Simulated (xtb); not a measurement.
# GFN2-xTB (etemp 5000 K, etemp typed 300 K) run of C2H4AlF (SMILES C=[C](F)[AlH2])

Wanted: the charge distribution of C2H4AlF. 

The calculation is run with xtb 6.7.1 later snapshot.

2 further runs of the same task are left out: 2 set aside as unsound or not needed.

## 1. Starting point

The species is C2H4AlF (8 atoms), meant as a singlet with charge 0. SMILES: `C=[C](F)[AlH2]`. The shape comes from GFN2-xTB, which is rough for such elements, and wasn't checked as a minimum.

Bond lengths: C1–C2 1.334 Å, C2–F3 1.363 Å, C2–Al4 1.998 Å, C1–H5 1.079 Å, C1–H6 1.083 Å, Al4–H7 1.550 Å, Al4–H8 1.544 Å. Angles: C1–C2–F3 118.3°, C1–C2–Al4 114.7°, F3–C2–Al4 127.0°, C2–C1–H5 124.8°, C2–C1–H6 117.3°, C2–Al4–H7 126.6°, C2–Al4–H8 113.9°, H5–C1–H6 117.9°, H7–Al4–H8 119.5°.

## 2. Energy and one-electron properties at GFN2-xTB (etemp 5000 K, etemp typed 300 K)

Input file input.xyz:

```xyz
8

C      0.55417000     0.96152000     0.78586000
C     -0.08076000     0.65790000    -0.34775000
F     -0.37753000     1.66829000    -1.21344000
Al    -0.49378000    -1.28371000    -0.57755000
H      0.85429000     1.95646000     1.07585000
H      0.78118000     0.14660000     1.46230000
H     -1.22163000    -1.93824000    -1.77960000
H     -0.01595000    -2.16881000     0.59433000
```

Command:

```bash
$ xtb input.xyz --fod --gfn2 --etemp 300 > xtb.out
```

Output:

```text
* xtb version 6.7.1
[...]
          :  # basis functions                  26          :
[...]
          :  # electrons                        22          :
[...]
          :  Hamiltonian                  GFN2-xTB          :
[...]
          :  net charge                          0          :
          :  unpaired electrons                  0          :
[...]
   *** convergence criteria satisfied after 14 iterations ***
[...]
         ::                     SUMMARY                     ::
         :::::::::::::::::::::::::::::::::::::::::::::::::::::
         :: total energy             -12.067882951752 Eh    ::
         :: gradient norm              0.002116892370 Eh/a0 ::
         :: HOMO-LUMO gap              4.133633423858 eV    ::
         ::.................................................::
         :: SCC energy               -12.182682795742 Eh    ::
         :: -> isotropic ES            0.034569973392 Eh    ::
         :: -> anisotropic ES          0.003887248772 Eh    ::
         :: -> anisotropic XC         -0.008053252165 Eh    ::
         :: -> dispersion             -0.003537032191 Eh    ::
         :: repulsion energy           0.114799843991 Eh    ::
         :: add. restraining           0.000000000000 Eh    ::
         :: total charge               0.000000000058 e     ::
         :::::::::::::::::::::::::::::::::::::::::::::::::::::
[...]
        11        1.9857           -0.4065651             -11.0632 (HOMO)
        12        0.0187           -0.2546569              -6.9296 (LUMO)
[...]
     #   Z          covCN         q      C6AA      α(0)
     1   6          2.909    -0.092    30.307     9.027
     2   6          2.599     0.049    26.901     8.482
     3   9          0.787    -0.220    11.446     3.996
     4  13          2.673     0.382    93.437    19.727
     5   1          0.926     0.070     2.085     2.258
     6   1          0.925     0.078     2.003     2.213
     7   1          0.881    -0.115     6.157     3.884
     8   1          0.882    -0.152     7.812     4.375
[...]
molecular dipole:
                 x           y           z       tot (Debye)
 q only:        0.195      -0.403       0.493
   full:        0.233      -0.320       0.542       1.705
molecular quadrupole (traceless):
[...]
          | TOTAL ENERGY              -12.067882951752 Eh   |
          | GRADIENT NORM               0.002116892370 Eh/α |
          | HOMO-LUMO GAP               4.133633423858 eV   |
           -------------------------------------------------
[...]
```

Standard error:

```text
normal termination of xtb
```

It also wrote fod:

```text
0.01096442
    0.01129139
    0.00466722
    0.01796135
    0.00076769
    0.00008149
    0.00211274
    0.00231770
```

Wall time 0.038 s (1 thread of Arm Neoverse V1, shared host).

Atomic charges (e):

```
atom  Mulliken
  C1    -0.092
  C2    +0.049
  F3    -0.220
 Al4    +0.382
  H5    +0.070
  H6    +0.078
  H7    -0.115
  H8    -0.152
```

## 3. Outcome

Level: GFN2-xTB (etemp 5000 K, etemp typed 300 K).

| quantity | value |
| --- | --- |
| total energy | -12.06788 Eh |
| dipole moment | 1.71 D |
| HOMO energy | -11.06 eV |
| LUMO energy | -6.93 eV |
| HOMO–LUMO gap | 4.13 eV |
| dispersion energy | -9.29 kJ/mol |
| mean polarisability (D4 model) | 54.0 bohr³ |
